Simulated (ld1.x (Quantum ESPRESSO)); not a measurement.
# Curium: generating and testing a PAW potential

Do these settings give a usable potential? It is generated, then checked for transferability, scattering, ghosts and hardness.

The numbers are computed with ld1.x (Quantum ESPRESSO) 7.5 (PBEsol, scalar-relativistic, spin-unpolarised reference atom).

**1. Settings**

The settings as typed:

* element: curium (Cm, Z = 96)
* type: PAW
* frozen core: [Xe] 4f14 5d10
* valence charge: 18
* reference configuration: 5f7 6s2 6p6 6d1 7s1.75 7p0.25
* partial waves: 6s (bound): rcut 1.70, rcutus 2.15 bohr; 7s (bound): rcut 1.70, rcutus 2.15 bohr; 6p (bound): rcut 2.40, rcutus 2.55 bohr; 7p (bound): rcut 2.40, rcutus 2.55 bohr; 6d (bound): rcut 1.95, rcutus 2.45 bohr; 6d channel at 0.2 Ry: rcut 1.95, rcutus 2.45 bohr; 5f (bound): rcut 1.25, rcutus 1.65 bohr; 5f channel at -0.05 Ry: rcut 1.25, rcutus 1.65 bohr
* local potential: all-electron potential smoothed inside 1.70 bohr (lloc = -1)
* core correction: Bessel-smoothed model core, default radius (core density twice the valence density)
* augmentation charge: BESSEL, radius 1.00 bohr

An earlier all-electron run gives the scale for the radii.

All-electron outer shells of the reference configuration (PBEsol, scalar-relativistic, ld1.x):

```tsv
shell	level (eV)	outermost node (bohr)	outermost maximum (bohr)
5p	-247.80	0.38	0.65
5d	-121.39	0.40	0.73
6s	-56.53	0.72	1.23
6p	-26.39	0.82	1.49
5f	-7.22	0.40	0.91
7s	-4.82	1.60	3.23
6d	-2.35	0.98	2.25
7p	-1.28	2.06	4.70
```

**2. Generation**

The input, Cm.in:

```
 &input
   title='Cm', zed=96., rel=1, dft='PBESOL', iswitch=3,
   config='[Rn] 5f7 6d1 7s1.75 7p0.25',
   nld=4, rlderiv=2.75, eminld=-6.0, emaxld=5.0, deld=0.02
 /
 &inputp
   pseudotype=3, lpaw=.true., tm=.true., lloc=-1, rcloc=1.70,
   nlcc=.true., new_core_ps=.true.,
   which_augfun='BESSEL', rmatch_augfun=1.00,
   file_pseudopw='Cm.UPF', file_wfcaegen='ae.wfc', file_wfcncgen='nc.wfc', file_beta='beta', file_chi='chi', file_wfcusgen='us.wfc'
 /
8
6S  1  0   2.00   0.00  1.70  2.15  0.0
7S  2  0   1.75   0.00  1.70  2.15  0.0
6P  2  1   6.00   0.00  2.40  2.55  0.0
7P  3  1   0.25   0.00  2.40  2.55  0.0
6D  3  2   1.00   0.00  1.95  2.45  0.0
6D  3  2   0.00   0.20  1.95  2.45  0.0
5F  4  3   7.00   0.00  1.25  1.65  0.0
5F  4  3   0.00  -0.05  1.25  1.65  0.0
 &test
   configts(1)='5f7 6s2 6p6 6d1 7s1.75 7p0.25'
 /
```

The run is started by

```sh
$ ld1.x < Cm.in > Cm.out
```

What the program wrote to Cm.out (without the banner and most projector matrices):

```text
     Program LD1 v.7.5
     --------------------------- All-electron run ----------------------------

     Cm
     scalar relativistic calculation

     atomic number is 96.00
     dft =PBESOL   lsd =0 sic =0 latt =0  beta=0.20 tr2=1.0E-14
     Exchange-correlation= PBESOL
                           (   1   4  10   8   0   0   0)
     mesh =1295 r(mesh) = 100.54967 a.u. xmin = -7.00 dx = 0.01250
     1 Ry =  13.60569312 eV, c = 137.03599908

     n l     nl                  e(Ry)          e(Ha)          e(eV)
     1 0     1S 1( 2.00)     -9477.3040     -4738.6520   -128945.2895
     2 0     2S 1( 2.00)     -1801.6788      -900.8394    -24513.0885
     2 1     2P 1( 6.00)     -1471.5964      -735.7982    -20022.0896
     3 0     3S 1( 2.00)      -461.3162      -230.6581     -6276.5265
     3 1     3P 1( 6.00)      -370.7101      -185.3550     -5043.7672
     4 0     4S 1( 2.00)      -120.6685       -60.3342     -1641.7781
     4 1     4P 1( 6.00)       -91.1521       -45.5761     -1240.1876
     3 2     3D 1(10.00)      -297.6797      -148.8399     -4050.1390
     5 0     5S 1( 2.00)       -27.5410       -13.7705      -374.7140
     5 1     5P 1( 6.00)       -18.2131        -9.1065      -247.8017
     4 2     4D 1(10.00)       -63.3874       -31.6937      -862.4293
     6 0     6S 1( 2.00)        -4.1547        -2.0774       -56.5277
     5 2     5D 1(10.00)        -8.9220        -4.4610      -121.3900
     4 3     4F 1(14.00)       -34.6002       -17.3001      -470.7599
     6 1     6P 1( 6.00)        -1.9396        -0.9698       -26.3902
     5 3     5F 1( 7.00)        -0.5306        -0.2653        -7.2198
     6 2     6D 1( 1.00)        -0.1726        -0.0863        -2.3482
     7 0     7S 1( 1.75)        -0.3542        -0.1771        -4.8195
     7 1     7P 1( 0.25)        -0.0944        -0.0472        -1.2846

     final scf error:  6.3E-15 reached in  26 iterations

     Etot =  -62436.411635 Ry,  -31218.205818 Ha, -849490.656408 eV

     Ekin =   75004.682537 Ry,   37502.341269 Ha, 1020490.693392 eV
     Encl = -159495.733808 Ry,  -79747.866904 Ha,-2170050.008619 eV
     Eh   =   23059.912811 Ry,   11529.956406 Ha,  313746.097152 eV
     Exc  =   -1005.273176 Ry,    -502.636588 Ha,  -13677.438333 eV

     normalization and overlap integrals

     s(1S/1S) =  1.000000  <r> =   0.0128  <r2> =    0.0002  r(max) =   0.0075
     s(2S/2S) =  1.000000  <r> =   0.0536  <r2> =    0.0034  r(max) =   0.0450
     s(2P/2P) =  1.000000  <r> =   0.0507  <r2> =    0.0031  r(max) =   0.0392
     s(3S/3S) =  1.000000  <r> =   0.1386  <r2> =    0.0220  r(max) =   0.1285
     s(3P/3P) =  1.000000  <r> =   0.1439  <r2> =    0.0241  r(max) =   0.1318
     s(4S/4S) =  1.000000  <r> =   0.2987  <r2> =    0.1006  r(max) =   0.2860
     s(4P/4P) =  1.000000  <r> =   0.3239  <r2> =    0.1190  r(max) =   0.3082
     s(3D/3D) =  1.000000  <r> =   0.1312  <r2> =    0.0201  r(max) =   0.1079
     s(5S/5S) =  1.000000  <r> =   0.6126  <r2> =    0.4194  r(max) =   0.5831
     s(5P/5P) =  1.000000  <r> =   0.6923  <r2> =    0.5377  r(max) =   0.6526
     s(4D/4D) =  1.000000  <r> =   0.3352  <r2> =    0.1291  r(max) =   0.3082
     s(6S/6S) =  1.000000  <r> =   1.3429  <r2> =    2.0149  r(max) =   1.2345
     s(5D/5D) =  1.000000  <r> =   0.8044  <r2> =    0.7346  r(max) =   0.7303
     s(4F/4F) =  1.000000  <r> =   0.3275  <r2> =    0.1250  r(max) =   0.2653
     s(6P/6P) =  1.000000  <r> =   1.6811  <r2> =    3.1864  r(max) =   1.4891
     s(5F/5F) =  1.000000  <r> =   1.2300  <r2> =    1.8720  r(max) =   0.9145
     s(6D/6D) =  1.000000  <r> =   3.1380  <r2> =   11.9931  r(max) =   2.2494
     s(7S/7S) =  1.000000  <r> =   3.7860  <r2> =   16.2371  r(max) =   3.2322
     s(7P/7P) =  1.000000  <r> =   5.8493  <r2> =   39.6104  r(max) =   4.7028

     ------------------------ End of All-electron run ------------------------

     --------------------- Generating PAW atomic setup --------------------

      Generating local potential from pseudized AE potential:
      Matching radius rcloc =   1.7000

      Local pseudo, rcloc= 1.709 Estimated cut-off energy=     8.63 Ry

      Computing core charge for nlcc:

       r > 0.95 : true rho core
      Core charge pseudized with two Bessel functions
      Integrated core pseudo-charge :  30.61
      Wfc-us  6S rcutus= 2.140  Estimated cut-off energy=    12.19 Ry
      Wfc-us  7S rcutus= 2.140  Estimated cut-off energy=    24.35 Ry
      Wfc-us  6P rcutus= 2.549  Estimated cut-off energy=    13.15 Ry
      Wfc-us  7P rcutus= 2.549  Estimated cut-off energy=    23.94 Ry
      Wfc-us  6D rcutus= 2.425  Estimated cut-off energy=    19.01 Ry
      Wfc-us  6D rcutus= 2.425  Estimated cut-off energy=    19.80 Ry
      Wfc-us  5F rcutus= 1.666  Estimated cut-off energy=    57.38 Ry
      Wfc-us  5F rcutus= 1.666  Estimated cut-off energy=    61.53 Ry

     Required augmentation: BESSEL   radius:    1.000000
     Suggested rho cutoff for augmentation: 151.34 Ry

     Estimated PAW energy =-1166.383792 Ryd

     The PAW screened D coefficients
    14.14050     6.68640     0.00000     0.00000     0.00000     0.00000
     0.00000     0.00000
     6.68640     3.08796     0.00000     0.00000     0.00000     0.00000
     0.00000     0.00000
     0.00000     0.00000     2.18661     1.39793     0.00000     0.00000
     0.00000     0.00000
     0.00000     0.00000     1.39793     0.64857     0.00000     0.00000
     0.00000     0.00000
     0.00000     0.00000     0.00000     0.00000     0.42866     0.37961
     0.00000     0.00000
     0.00000     0.00000     0.00000     0.00000     0.37961     0.33717
     0.00000     0.00000
     0.00000     0.00000     0.00000     0.00000     0.00000     0.00000
    -1.86688    -1.02413
     0.00000     0.00000     0.00000     0.00000     0.00000     0.00000
    -1.02413    -0.55803

     The PAW descreened D coefficients (US)
    -2.13665    -1.60540     0.00000     0.00000     0.00000     0.00000
     0.00000     0.00000
    -1.60540    -1.07818     0.00000     0.00000     0.00000     0.00000
     0.00000     0.00000
     0.00000     0.00000     1.58782    -1.45515     0.00000     0.00000
     0.00000     0.00000
     0.00000     0.00000    -1.45515    -1.13399     0.00000     0.00000
     0.00000     0.00000
     0.00000     0.00000     0.00000     0.00000    -0.37492    -0.30295
     0.00000     0.00000
     0.00000     0.00000     0.00000     0.00000    -0.30295    -0.24249
     0.00000     0.00000
     0.00000     0.00000     0.00000     0.00000     0.00000     0.00000
     5.62297     3.40911
     0.00000     0.00000     0.00000     0.00000     0.00000     0.00000
     3.40911     2.06521

     ------------------- End of pseudopotential generation -------------------

     [... the all-electron block is printed once more ...]


     Computing logarithmic derivative in   2.76467
     Computing logarithmic derivative in   2.76467
     Computing the partial wave expansion
     R is outside the sphere for l=    0 j= 0.00
     R is outside the sphere for l=    0 j= 0.00
     R is outside the sphere for l=    1 j= 0.00
     R is outside the sphere for l=    1 j= 0.00
     R is outside the sphere for l=    2 j= 0.00
     R is outside the sphere for l=    2 j= 0.00
     R is outside the sphere for l=    3 j= 0.00
     R is outside the sphere for l=    3 j= 0.00

     ---------------------- Testing the pseudopotential ----------------------

     Cm
     scalar relativistic calculation

     atomic number is 96.00   valence charge is 18.00
     dft = SLA  PW   PSX  PSC   lsd =0 sic =0 latt =0  beta=0.20 tr2=1.0E-14
     mesh =1295 r(mesh) = 100.54967 xmin = -7.00 dx = 0.01250

     n l     nl             e AE (Ry)        e PS (Ry)    De AE-PS (Ry)
     4 3     5F   1( 7.00)       -0.53065       -0.53026       -0.00038
     1 0     6S   1( 2.00)       -4.15471       -4.15465       -0.00006
     2 1     6P   1( 6.00)       -1.93964       -1.93952       -0.00012
     3 2     6D   1( 1.00)       -0.17259       -0.17256       -0.00003
     2 0     7S   1( 1.75)       -0.35423       -0.35423        0.00000
     3 1     7P   1( 0.25)       -0.09442       -0.09443        0.00001

     eps = 4.8E-15  iter = 15

     Etot =  -62436.411635 Ry,  -31218.205818 Ha, -849490.656408 eV
     Etotps = -1166.383785 Ry,    -583.191893 Ha,  -15869.459845 eV

     Ekin =     392.219259 Ry,     196.109629 Ha,    5336.414869 eV
     Encl =    -726.524198 Ry,    -363.262099 Ha,   -9884.865287 eV
     Ehrt =     173.196002 Ry,      86.598001 Ha,    2356.451658 eV
     Ecxc =   -1005.274848 Ry,    -502.637424 Ha,  -13677.461084 eV
     (Ecc =    -101.023769 Ry,     -50.511885 Ha,   -1374.498405 eV)

     ---------------------- End of pseudopotential test ----------------------
```

Wall time 3.8 s (1 thread of Neoverse-V1, shared host). This counts the later configuration tests of the new file too.

Partial waves on a coarse radial grid (AE all-electron, PS pseudo):

| r (bohr) | 5f AE | 5f PS | 6d AE | 6d PS |
| --- | --- | --- | --- | --- |
| 0.128 | -0.3169 | 0.0007 | -0.0482 | 0.0008 |
| 0.255 | -0.4654 | 0.0102 | 0.1678 | 0.0063 |
| 0.382 | -0.0713 | 0.0463 | 0.0076 | 0.0206 |
| 0.510 | 0.4038 | 0.1268 | -0.1929 | 0.0465 |
| 0.638 | 0.7399 | 0.2560 | -0.2604 | 0.0852 |
| 0.765 | 0.9139 | 0.4177 | -0.2083 | 0.1356 |
| 0.893 | 0.9703 | 0.5830 | -0.0914 | 0.1962 |
| 1.020 | 0.9540 | 0.7135 | 0.0447 | 0.2624 |
| 1.148 | 0.8983 | 0.7844 | 0.1767 | 0.3311 |
| 1.275 | 0.8252 | 0.7884 | 0.2909 | 0.3966 |
| 1.402 | 0.7463 | 0.7410 | 0.3845 | 0.4557 |
| 1.530 | 0.6678 | 0.6682 | 0.4583 | 0.5058 |
| 1.658 | 0.5939 | 0.5939 | 0.5133 | 0.5449 |
| 1.785 | 0.5266 | 0.5266 | 0.5522 | 0.5725 |
| 1.912 | 0.4659 | 0.4659 | 0.5781 | 0.5902 |
| 2.040 | 0.4113 | 0.4113 | 0.5935 | 0.5995 |
| 2.168 | 0.3630 | 0.3630 | 0.6005 | 0.6026 |
| 2.295 | 0.3208 | 0.3208 | 0.6008 | 0.6011 |
| 2.422 | 0.2837 | 0.2837 | 0.5962 | 0.5962 |
| 2.550 | 0.2508 | 0.2508 | 0.5877 | 0.5877 |
| 2.678 | 0.2220 | 0.2220 | 0.5764 | 0.5764 |
| 2.805 | 0.1970 | 0.1970 | 0.5631 | 0.5631 |
| 2.932 | 0.1750 | 0.1750 | 0.5484 | 0.5484 |
| 3.060 | 0.1556 | 0.1556 | 0.5325 | 0.5325 |
| 3.188 | 0.1385 | 0.1385 | 0.5159 | 0.5159 |
| 3.315 | 0.1235 | 0.1235 | 0.4991 | 0.4991 |

(Continued in part 2 of 2.)
